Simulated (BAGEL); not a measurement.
# CH3BCl2 (BCl2Me): HF/STO-3G (density fitting with qzvpp-jkfit)

What is the electronic atomisation energy of CH3BCl2 (BCl2Me) at HF/STO-3G (density fitting with qzvpp-jkfit)? 

The calculation is run with BAGEL 1.2.2.

16 further runs of the same task are left out: 16 set aside as unsound or not needed.

## 1. The structure to begin with

CH3BCl2 has 7 atoms, charge 0, and is taken as a singlet. SMILES: `CB(Cl)Cl`. The coordinates come from a GFN2-xTB relaxation.

Bond lengths: B1–Cl2 1.720 Å, B1–Cl3 1.718 Å, B1–C4 1.581 Å, C4–H5 1.090 Å, C4–H6 1.087 Å, C4–H7 1.087 Å. Angles: Cl2–B1–Cl3 118.1°, Cl2–B1–C4 120.8°, Cl3–B1–C4 121.1°, B1–C4–H5 110.0°, B1–C4–H6 112.7°, B1–C4–H7 112.3°, H5–C4–H6 106.7°, H5–C4–H7 106.3°, H6–C4–H7 108.5°.

## 2. The energy at HF/STO-3G (density fitting with qzvpp-jkfit)

job.json

```json
{ "bagel": [

{
  "title": "molecule",
  "basis": "sto-3g",
  "df_basis": "qzvpp-jkfit",
  "angstrom": "true",
  "geometry": [
    { "atom": "B", "xyz": [       0.407670,       0.714760,       0.010450 ] },
    { "atom": "Cl", "xyz": [       2.127200,       0.742520,       0.021440 ] },
    { "atom": "Cl", "xyz": [      -0.425000,       2.216380,      -0.044730 ] },
    { "atom": "C", "xyz": [      -0.380800,      -0.655270,       0.017870 ] },
    { "atom": "H", "xyz": [      -0.469810,      -1.039470,      -0.998600 ] },
    { "atom": "H", "xyz": [      -1.392140,      -0.555210,       0.403330 ] },
    { "atom": "H", "xyz": [       0.132870,      -1.423710,       0.590240 ] }
  ]
},

{
  "title": "hf"
},

{
  "title": "print",
  "file": "orbitals.molden",
  "orbitals": "true"
}

]}
```

Command:

```bash
BAGEL_NUM_THREADS=1 BAGEL job.json > job.out
```

Output:

```text
* using 1 threads per process

  ===============================================================
  ===============================================================

  *** Geometry ***

  { "atom" : "B", "xyz" : [      0.770385,      1.350701,      0.019748 ] },
  { "atom" : "Cl", "xyz" : [      4.019825,      1.403159,      0.040516 ] },
  { "atom" : "Cl", "xyz" : [     -0.803134,      4.188351,     -0.084527 ] },
  { "atom" : "C", "xyz" : [     -0.719608,     -1.238281,      0.033769 ] },
  { "atom" : "H", "xyz" : [     -0.887812,     -1.964314,     -1.887081 ] },
  { "atom" : "H", "xyz" : [     -2.630763,     -1.049195,      0.762183 ] },
  { "atom" : "H", "xyz" : [      0.251088,     -2.690422,      1.115392 ] },

  Number of auxiliary basis functions:      460

  Since a DF basis is specified, we compute 2- and 3-index integrals:
    o Being stored without compression. Storage requirement is 0.004 GB

  Number of basis functions:       31
  Number of electrons      :       48

    * METHOD: MOLECULE                             0.15

  *** RHF ***

  === Nuclear Repulsion ===
   181.2649745021

      * DIIS with orbital gradients will be used.

  === RHF iteration (sto-3g) ===
      0       -972.69096130          0.01420320           0.02
      1       -972.77209574          0.00414409           0.02
      2       -972.77819912          0.00075775           0.02
[... 7 lines of this table left out ...]
     10       -972.77855437          0.00000000           0.02
    * SCF iteration converged.

    * Permanent dipole moment:
           (    0.377720,     0.658535,     0.005675) a.u.

    * METHOD: HF                                   0.33

    * METHOD: PRINT                                0.00

  ===============================================================
```

Wall time 0.72 s (1 thread of Arm Neoverse V2, shared host).

## 3. The B atom at the same level

job.json

```json
{ "bagel" : [

{
  "title" : "molecule",
  "basis" : "sto-3g",
  "df_basis" : "qzvpp-jkfit",
  "angstrom" : true,
  "geometry" : [
    { "atom" : "B", "xyz" : [    0.000000,    0.000000,    0.000000 ] }
  ]
},
{
  "title" : "uhf",
  "nopen" : 1
},
{
  "title" : "print",
  "file" : "orbitals.molden",
  "orbitals" : true
}

]}
```

Run the same way, it converges to -24.14912 Eh (log not shown).

## 4. The C atom, same level

input.json

```json
{ "bagel" : [

{
  "title" : "molecule",
  "basis" : "sto-3g",
  "df_basis" : "qzvpp-jkfit",
  "angstrom" : true,
  "geometry" : [
    { "atom" : "C", "xyz" : [       0.000000,       0.000000,       0.000000 ] }
  ]
},

{
  "title" : "uhf",
  "nopen" : 2
},

{
  "title" : "print",
  "file" : "orbitals.molden",
  "orbitals" : true
}

]}
```

Run the same way, it converges to -37.19852 Eh (log not shown).

## 5. The Cl atom at the same level

input.json

```json
{ "bagel": [

{
  "title": "molecule",
  "basis": "sto-3g",
  "df_basis": "qzvpp-jkfit",
  "angstrom": true,
  "geometry": [
    { "atom": "Cl", "xyz": [    0.000000,    0.000000,    0.000000 ] }
  ]
},
{
  "title": "uhf",
  "nopen": 1
},
{
  "title": "print",
  "file": "orbitals.molden",
  "orbitals": true
}

]}
```

Run the same way, it converges to -454.54245 Eh (log not shown).

## 6. The H atom, same level

input.json

```json
{ "bagel" : [

{
  "title" : "molecule",
  "basis" : "sto-3g",
  "df_basis" : "qzvpp-jkfit",
  "angstrom" : "true",
  "geometry" : [
    { "atom" : "H", "xyz" : [       0.000000,       0.000000,       0.000000 ] }
  ]
},

{ "title" : "uhf", "nopen" : 1 },

{ "title" : "print", "file" : "orbitals.molden", "orbitals" : "true" }

]}
```

Command:

```bash
BAGEL_NUM_THREADS=1 BAGEL input.json > input.out
```

Output:

```text
* using 1 threads per process

  ===============================================================
  ===============================================================

  *** Geometry ***

  { "atom" : "H", "xyz" : [      0.000000,      0.000000,      0.000000 ] },

  Number of auxiliary basis functions:       18

  Since a DF basis is specified, we compute 2- and 3-index integrals:
    o Being stored without compression. Storage requirement is 0.000 GB

  Number of basis functions:        1
  Number of electrons      :        1

    * METHOD: MOLECULE                             0.01

  *** Open-shell HF ***

  === Nuclear Repulsion ===
     0.0000000000

      * DIIS with orbital gradients will be used.

  === UHF iteration (sto-3g) ===
      0         -0.46658185          0.00000000           0.00
    * SCF iteration converged.

    * S^2 (UHF) is 0.7500

    * Permanent dipole moment:
           (    0.000000,     0.000000,     0.000000) a.u.

    * METHOD: UHF                                  0.01

    * METHOD: PRINT                                0.00

  ===============================================================
```

Run time: 0.26 s. Hardware: 1 thread of Arm Neoverse V2, shared host.

## 7. What came out

At HF/STO-3G (density fitting with qzvpp-jkfit):

```
                     quantity          value
       molecule: total energy  -972.77855 Eh
      molecule: dipole moment         1.93 D
        molecule: HOMO energy      -11.02 eV
        molecule: LUMO energy        5.42 eV
      molecule: HOMO–LUMO gap       16.43 eV
         B atom: total energy   -24.14912 Eh
        B atom: dipole moment         0.00 D
                 B atom: ⟨S²⟩          0.750
         C atom: total energy   -37.19852 Eh
        C atom: dipole moment         0.00 D
                 C atom: ⟨S²⟩          2.000
        Cl atom: total energy  -454.54245 Eh
       Cl atom: dipole moment         0.00 D
                Cl atom: ⟨S²⟩          0.750
         H atom: total energy    -0.46658 Eh
        H atom: dipole moment         0.00 D
                 H atom: ⟨S²⟩          0.750
electronic atomisation energy      25.749 eV
```

Taking the molecule apart into free atoms costs 25.75 eV (594 kcal/mol), before zero-point energy and without spin-orbit coupling. Hartree–Fock lacks the correlation of the bonding pairs, which as a rule makes this value much too low; in minimal bases other errors can mask that. In a minimal basis such a difference can be off by several eV, whatever the method.
